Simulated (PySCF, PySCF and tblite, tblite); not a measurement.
# C5H8F4: telling isomers apart by computed NMR, part 2 of 4

PySCF and tblite. Atoms count from 0. The steps go on from the part before.

## (6) GFN2-xTB relaxation, isomer B, conformer 1

What the job is given:

```
{"job": {"xc": "GFN2-xTB", "basis": "xTB", "kind": "relax"}, "charge": 0, "multiplicity": 1}
C     -2.175400     0.151400     0.432300
C     -1.339300    -0.259300    -0.762900
F     -1.335100     0.754000    -1.657100
C      0.106600    -0.622000    -0.421200
F      0.111100    -1.641000     0.509400
F      0.687500    -1.150800    -1.536000
C      0.957600     0.540700     0.079200
C      2.390900     0.118200     0.389600
F      0.437800     1.051500     1.231900
H     -2.158300    -0.592300     1.237400
H     -1.870900     1.121100     0.828600
H     -3.228800     0.275000     0.118000
H     -1.812100    -1.122000    -1.230700
H      0.977300     1.337000    -0.667100
H      2.878400    -0.277200    -0.501700
H      2.957800     0.970700     0.763800
H      2.407800    -0.642900     1.176600
```

Log:

```text
step      E/eV     max force
  0    -917.67306    1.075
  1    -917.72983    0.407
  2    -917.74336    0.195
  3    -917.74757    0.164
  4    -917.75077    0.096
  5    -917.75198    0.068
  6    -917.75302    0.069
  7    -917.75397    0.073
  8    -917.75482    0.060
  9    -917.75535    0.053
 10    -917.75572    0.062
 11    -917.75615    0.063
 12    -917.75666    0.051
 13    -917.75714    0.048
 14    -917.75752    0.045
 15    -917.75788    0.046
 16    -917.75831    0.048
 17    -917.75877    0.049
 18    -917.75915    0.043
 19    -917.75945    0.045
 20    -917.75976    0.047
 21    -917.76010    0.047
 22    -917.76041    0.043
 23    -917.76066    0.039
 24    -917.76066    0.039
 25    -917.76077    0.034
 26    -917.76108    0.025
 27    -917.76114    0.025
 28    -917.76134    0.026
 29    -917.76144    0.025
 30    -917.76158    0.027
 31    -917.76169    0.029
 32    -917.76180    0.029
 33    -917.76191    0.026
 34    -917.76205    0.028
 35    -917.76222    0.033
 36    -917.76238    0.033
 37    -917.76250    0.034
 38    -917.76262    0.029
 39    -917.76277    0.028
 40    -917.76295    0.031
 41    -917.76313    0.030
 42    -917.76329    0.028
 43    -917.76345    0.029
 44    -917.76364    0.030
 45    -917.76387    0.042
 46    -917.76413    0.050
 47    -917.76437    0.045
 48    -917.76456    0.033
 49    -917.76471    0.029
 50    -917.76484    0.026
 51    -917.76499    0.031
 52    -917.76518    0.032
 53    -917.76542    0.033
 54    -917.76566    0.034
 55    -917.76589    0.032
 56    -917.76612    0.035
 57    -917.76632    0.034
 58    -917.76646    0.030
 59    -917.76656    0.022
 60    -917.76665    0.019
 61    -917.76672    0.023
 62    -917.76679    0.028
 63    -917.76688    0.031
 64    -917.76698    0.027
 65    -917.76709    0.020
 66    -917.76719    0.020
 67    -917.76726    0.025
 68    -917.76734    0.024
 69    -917.76745    0.021
 70    -917.76756    0.026
 71    -917.76766    0.025
 72    -917.76775    0.025
 73    -917.76786    0.029
 74    -917.76798    0.027
 75    -917.76805    0.020
 76    -917.76811    0.019
 77    -917.76818    0.017
 78    -917.76825    0.019
 79    -917.76831    0.020
 80    -917.76836    0.017
 81    -917.76839    0.015
 82    -917.76842    0.013
 83    -917.76847    0.017
 84    -917.76851    0.014
 85    -917.76855    0.014
 86    -917.76858    0.011
 87    -917.76860    0.009
 88    -917.76862    0.009
 89    -917.76864    0.011
 90    -917.76865    0.011
 91    -917.76868    0.012
 92    -917.76870    0.010
 93    -917.76872    0.011
 94    -917.76875    0.010
 95    -917.76877    0.009
 96    -917.76878    0.008
 97    -917.76880    0.007
 98    -917.76881    0.009
 99    -917.76882    0.009
100    -917.76883    0.007
101    -917.76883    0.007
102    -917.76884    0.006
103    -917.76885    0.006
104    -917.76886    0.008
105    -917.76887    0.007
106    -917.76888    0.009
107    -917.76890    0.009
108    -917.76892    0.010
109    -917.76895    0.013
110    -917.76898    0.013
111    -917.76902    0.016
112    -917.76904    0.014
113    -917.76906    0.012
114    -917.76908    0.009
115    -917.76910    0.009
116    -917.76911    0.006
117    -917.76911    0.004
118    -917.76911    0.004
```

Gain 0.096 eV; displacement 0.18 Å root mean square.

GFN2-xTB relaxation, isomer B, conformer 2:

What the job is given:

```
{"job": {"xc": "GFN2-xTB", "basis": "xTB", "kind": "relax"}, "charge": 0, "multiplicity": 1}
C      2.401600     0.342500     0.236800
C      0.937900     0.196500    -0.198300
F      0.915200    -0.631200    -1.274600
C      0.069100    -0.376700     0.915500
F      0.660000    -1.505800     1.435300
F      0.009200     0.512900     1.944400
C     -1.342500    -0.734900     0.456000
C     -2.124500     0.446200    -0.079600
F     -2.046100    -1.238300     1.522300
H      2.978700     0.763200    -0.579600
H      2.484100     1.002000     1.104500
H      2.829800    -0.629900     0.483000
H      0.562100     1.173300    -0.490200
H     -1.299700    -1.539900    -0.288200
H     -2.179100     1.259800     0.653600
H     -1.701000     0.830300    -0.997900
H     -3.161800     0.142100    -0.285400
```

Log:

```text
step      E/eV     max force
  0    -917.61333    1.370
  1    -917.65703    0.365
  2    -917.66661    0.218
  3    -917.66982    0.171
  4    -917.67212    0.106
  5    -917.67322    0.086
  6    -917.67436    0.080
  7    -917.67555    0.090
  8    -917.67663    0.079
  9    -917.67734    0.059
 10    -917.67786    0.055
 11    -917.67851    0.073
 12    -917.67943    0.083
 13    -917.68044    0.075
 14    -917.68129    0.062
 15    -917.68197    0.064
 16    -917.68259    0.081
 17    -917.68319    0.087
 18    -917.68370    0.081
 19    -917.68416    0.073
 20    -917.68468    0.065
 21    -917.68529    0.062
 22    -917.68585    0.055
 23    -917.68625    0.043
 24    -917.68658    0.045
 25    -917.68699    0.061
 26    -917.68752    0.068
 27    -917.68806    0.056
 28    -917.68847    0.037
 29    -917.68847    0.037
 30    -917.68863    0.032
 31    -917.68909    0.038
 32    -917.68920    0.040
 33    -917.68955    0.035
 34    -917.68970    0.036
 35    -917.68989    0.030
 36    -917.69006    0.030
 37    -917.69025    0.028
 38    -917.69038    0.033
 39    -917.69048    0.034
 40    -917.69058    0.029
 41    -917.69070    0.027
 42    -917.69084    0.032
 43    -917.69099    0.031
 44    -917.69114    0.028
 45    -917.69128    0.030
 46    -917.69143    0.029
 47    -917.69159    0.029
 48    -917.69176    0.031
 49    -917.69193    0.032
 50    -917.69210    0.031
 51    -917.69228    0.031
 52    -917.69246    0.038
 53    -917.69267    0.046
 54    -917.69296    0.055
 55    -917.69333    0.054
 56    -917.69373    0.050
 57    -917.69413    0.051
 58    -917.69452    0.053
 59    -917.69487    0.041
 60    -917.69517    0.043
 61    -917.69542    0.038
 62    -917.69559    0.031
 63    -917.69568    0.024
 64    -917.69575    0.018
 65    -917.69582    0.021
 66    -917.69588    0.020
 67    -917.69592    0.016
 68    -917.69595    0.017
 69    -917.69600    0.021
 70    -917.69606    0.024
 71    -917.69612    0.020
 72    -917.69617    0.016
 73    -917.69622    0.019
 74    -917.69626    0.017
 75    -917.69630    0.016
 76    -917.69634    0.014
 77    -917.69636    0.010
 78    -917.69637    0.011
 79    -917.69639    0.008
 80    -917.69639    0.008
 81    -917.69640    0.005
 82    -917.69640    0.004
 83    -917.69641    0.004
```

The energy fell by 0.083 eV, and the atoms moved 0.17 Å (root mean square).

## (7) GFN2-xTB relaxation, isomer B, conformer 3

What the job is given:

```
{"job": {"xc": "GFN2-xTB", "basis": "xTB", "kind": "relax"}, "charge": 0, "multiplicity": 1}
C      2.542900     0.215400     0.118600
C      1.246600    -0.560700     0.332500
F      1.235200    -0.957900     1.650100
C      0.011100     0.263700    -0.013400
F      0.012500     1.424400     0.696100
F      0.070300     0.602200    -1.327900
C     -1.292400    -0.496000     0.233600
C     -2.504700     0.354200    -0.084300
F     -1.390300    -0.889400     1.539900
H      2.563400     1.101300     0.768700
H      3.397600    -0.400400     0.377800
H      2.630000     0.534300    -0.920500
H      1.274000    -1.471500    -0.260300
H     -1.313100    -1.406100    -0.380100
H     -2.554400     1.244200     0.555300
H     -2.510300     0.672300    -1.121900
H     -3.425400    -0.217800     0.101300
```

Log:

```text
step      E/eV     max force
  0    -917.57269    1.264
  1    -917.62025    0.469
  2    -917.63601    0.214
  3    -917.63911    0.145
  4    -917.64143    0.079
  5    -917.64210    0.064
  6    -917.64305    0.078
  7    -917.64406    0.084
  8    -917.64498    0.070
  9    -917.64548    0.050
 10    -917.64582    0.053
 11    -917.64623    0.050
 12    -917.64674    0.061
 13    -917.64714    0.046
 14    -917.64738    0.040
 15    -917.64759    0.036
 16    -917.64759    0.036
 17    -917.64770    0.029
 18    -917.64793    0.025
 19    -917.64804    0.028
 20    -917.64823    0.032
 21    -917.64835    0.027
 22    -917.64853    0.036
 23    -917.64874    0.044
 24    -917.64899    0.047
 25    -917.64919    0.039
 26    -917.64935    0.034
 27    -917.64950    0.035
 28    -917.64966    0.034
 29    -917.64982    0.030
 30    -917.64996    0.028
 31    -917.65011    0.036
 32    -917.65025    0.033
 33    -917.65036    0.028
 34    -917.65043    0.022
 35    -917.65051    0.027
 36    -917.65060    0.033
 37    -917.65067    0.022
 38    -917.65072    0.015
 39    -917.65075    0.012
 40    -917.65078    0.018
 41    -917.65081    0.017
 42    -917.65083    0.011
 43    -917.65085    0.009
 44    -917.65086    0.011
 45    -917.65089    0.016
 46    -917.65091    0.015
 47    -917.65094    0.015
 48    -917.65098    0.015
 49    -917.65103    0.020
 50    -917.65110    0.026
 51    -917.65116    0.020
 52    -917.65120    0.015
 53    -917.65123    0.016
 54    -917.65127    0.020
 55    -917.65132    0.027
 56    -917.65137    0.022
 57    -917.65139    0.008
 58    -917.65140    0.005
 59    -917.65140    0.005
 60    -917.65140    0.003
```

The energy fell by 0.079 eV, and the atoms moved 0.07 Å (root mean square).

## (8) Shieldings, isomer B, conformer 1: PBE0/pcSseg-1

What the job is given:

```
{"job": {"xc": "PBE0", "basis": "pcSseg-1", "kind": "nmr", "pop": false}, "charge": 0, "multiplicity": 1}
C     -2.236004     0.053413     0.470544
C     -1.353293    -0.203751    -0.737519
F     -1.306913     0.917768    -1.536206
C      0.098834    -0.582196    -0.377910
F      0.080045    -1.525063     0.600692
F      0.664967    -1.208802    -1.451548
C      1.024333     0.589469     0.004027
C      2.406681     0.104311     0.403958
F      0.458419     1.284599     1.047288
H     -2.265729    -0.832828     1.097056
H     -1.855735     0.890362     1.048936
H     -3.240791     0.288145     0.129548
H     -1.758696    -1.009967    -1.364026
H      1.060954     1.277332    -0.850077
H      2.861249    -0.429273    -0.425427
H      3.024573     0.957787     0.668434
H      2.330109    -0.559275     1.262319
```

Log:

```text
coarse grid: 14736 points
cycle   1  E = -593.8341480488  dE =  1.054e+00  |g| = 9.387e-01  |ddm| = 3.413e+00
cycle   2  E = -593.6714141508  dE =  1.627e-01  |g| = 1.411e+00  |ddm| = 1.346e+00
cycle   3  E = -593.9802314345  dE = -3.088e-01  |g| = 8.377e-02  |ddm| = 8.621e-01
cycle   4  E = -593.9814144669  dE = -1.183e-03  |g| = 3.967e-02  |ddm| = 7.913e-02
cycle   5  E = -593.9817706650  dE = -3.562e-04  |g| = 5.378e-03  |ddm| = 3.040e-02
cycle   6  E = -593.9817763654  dE = -5.700e-06  |g| = 1.675e-03  |ddm| = 5.377e-03
final grid: 145432 points
cycle   7  E = -594.0628116494  dE = -6.595e-05  |g| = 9.732e-03  |ddm| = 2.978e-02
cycle   8  E = -594.0627970666  dE =  1.458e-05  |g| = 1.375e-02  |ddm| = 1.535e-02
cycle   9  E = -594.0628310403  dE = -3.397e-05  |g| = 1.135e-03  |ddm| = 8.486e-03
cycle  10  E = -594.0628312656  dE = -2.253e-07  |g| = 2.997e-04  |ddm| = 9.464e-04
cycle  11  E = -594.0628312821  dE = -1.651e-08  |g| = 5.324e-05  |ddm| = 2.014e-04
cycle  12  E = -594.0628312827  dE = -5.441e-10  |g| = 1.958e-05  |ddm| = 5.571e-05
converged SCF energy = -594.0628312827

GIAO shielding tensors (ppm)
atom      isotropic    diamagn.    paramagn.     s11        s22        s33       span
  0 C      168.430     248.911     -80.480    153.126    166.878    185.287     32.161
  1 C       90.719     243.357    -152.638     61.351     80.972    129.834     68.483
  2 F      398.150     474.928     -76.778    374.721    398.111    421.618     46.897
  3 C       60.861     245.695    -184.834     51.487     57.017     74.079     22.591
  4 F      324.547     476.256    -151.709    224.989    349.403    399.250    174.261
  5 F      300.846     475.588    -174.743    222.714    331.525    348.297    125.583
  6 C       96.019     243.612    -147.593     59.816     81.580    146.661     86.845
  7 C      171.705     246.943     -75.237    155.265    171.620    188.231     32.966
  8 F      398.969     475.608     -76.639    366.305    399.109    431.492     65.187
  9 H       30.303      29.824       0.479     25.481     29.588     35.841     10.360
 10 H       29.625      30.448      -0.823     24.379     30.598     33.898      9.519
 11 H       30.160      27.629       2.531     26.121     27.293     37.067     10.946
 12 H       26.504      29.545      -3.040     25.015     25.533     28.965      3.950
 13 H       26.351      30.645      -4.294     24.478     26.441     28.134      3.656
 14 H       30.333      28.469       1.864     25.145     29.088     36.765     11.620
 15 H       30.143      27.554       2.589     25.955     27.550     36.925     10.970
 16 H       29.814      29.185       0.629     25.290     29.341     34.812      9.522
```

It took 31 s on 1 thread of Arm Neoverse V1, shared host; peak memory 1 GiB.

This run: HOMO -9.09 eV, LUMO 1.50 eV; dipole 0.29 D.

## (9) Shieldings, isomer B, conformer 2: PBE0/pcSseg-1

What the job is given:

```
{"job": {"xc": "PBE0", "basis": "pcSseg-1", "kind": "nmr", "pop": false}, "charge": 0, "multiplicity": 1}
C      2.419702     0.254161     0.206205
C      0.942895     0.311013    -0.138928
F      0.706596    -0.360768    -1.320008
C      0.056387    -0.301142     0.966511
F      0.683244    -1.352838     1.554274
F     -0.069636     0.633853     1.949595
C     -1.329781    -0.749144     0.467444
C     -2.132960     0.388691    -0.140005
F     -2.018032    -1.270344     1.537876
H      2.996453     0.717301    -0.589464
H      2.592690     0.785513     1.137631
H      2.735225    -0.779980     0.319836
H      0.607754     1.343596    -0.299367
H     -1.185336    -1.576022    -0.239386
H     -2.159162     1.235075     0.542810
H     -1.702795     0.688816    -1.090236
H     -3.150241     0.044251    -0.306958
```

Log:

```text
coarse grid: 14736 points
cycle   1  E = -593.8290974331  dE =  1.062e+00  |g| = 9.469e-01  |ddm| = 3.423e+00
cycle   2  E = -593.6531597159  dE =  1.759e-01  |g| = 1.449e+00  |ddm| = 1.426e+00
cycle   3  E = -593.9778868348  dE = -3.247e-01  |g| = 8.880e-02  |ddm| = 9.223e-01
cycle   4  E = -593.9792190347  dE = -1.332e-03  |g| = 4.207e-02  |ddm| = 8.411e-02
cycle   5  E = -593.9796111086  dE = -3.921e-04  |g| = 6.800e-03  |ddm| = 3.367e-02
cycle   6  E = -593.9796185939  dE = -7.485e-06  |g| = 2.843e-03  |ddm| = 6.431e-03
final grid: 145432 points
cycle   7  E = -594.0606505832  dE = -6.695e-05  |g| = 9.738e-03  |ddm| = 3.285e-02
cycle   8  E = -594.0606350892  dE =  1.549e-05  |g| = 1.398e-02  |ddm| = 1.576e-02
cycle   9  E = -594.0606694152  dE = -3.433e-05  |g| = 1.148e-03  |ddm| = 8.986e-03
cycle  10  E = -594.0606696461  dE = -2.309e-07  |g| = 2.968e-04  |ddm| = 1.033e-03
cycle  11  E = -594.0606696623  dE = -1.617e-08  |g| = 6.322e-05  |ddm| = 1.987e-04
cycle  12  E = -594.0606696630  dE = -7.296e-10  |g| = 2.453e-05  |ddm| = 6.371e-05
converged SCF energy = -594.0606696630

GIAO shielding tensors (ppm)
atom      isotropic    diamagn.    paramagn.     s11        s22        s33       span
  0 C      171.196     246.370     -75.174    157.150    170.048    186.389     29.240
  1 C       93.014     245.822    -152.808     61.700     80.614    136.726     75.025
  2 F      400.555     476.222     -75.666    375.624    400.216    425.826     50.203
  3 C       60.144     246.198    -186.054     46.461     56.740     77.231     30.770
  4 F      318.901     474.161    -155.260    221.942    338.420    396.340    174.398
  5 F      324.344     475.050    -150.706    217.413    351.073    404.547    187.134
  6 C       94.952     245.859    -150.907     64.177     84.162    136.517     72.340
  7 C      169.115     249.733     -80.618    150.964    168.976    187.405     36.441
  8 F      403.358     469.563     -66.205    369.241    391.496    449.337     80.096
  9 H       30.156      27.835       2.321     25.956     27.506     37.006     11.050
 10 H       30.370      28.203       2.167     25.587     28.895     36.629     11.042
 11 H       29.780      28.865       0.916     25.195     29.157     34.989      9.793
 12 H       26.985      31.808      -4.823     25.763     26.876     28.317      2.554
 13 H       26.461      30.902      -4.441     23.741     26.601     29.041      5.300
 14 H       29.956      29.993      -0.037     25.920     29.431     34.518      8.597
 15 H       30.383      30.790      -0.407     25.358     29.951     35.839     10.481
 16 H       30.003      27.834       2.168     25.789     27.411     36.809     11.020
```

It took 30 s on 1 thread of Arm Neoverse V1, shared host; peak memory 1.3 GiB.

In short: HOMO -9.15 eV, LUMO 1.37 eV; dipole 2.67 D.

[end of part 2 of 4]
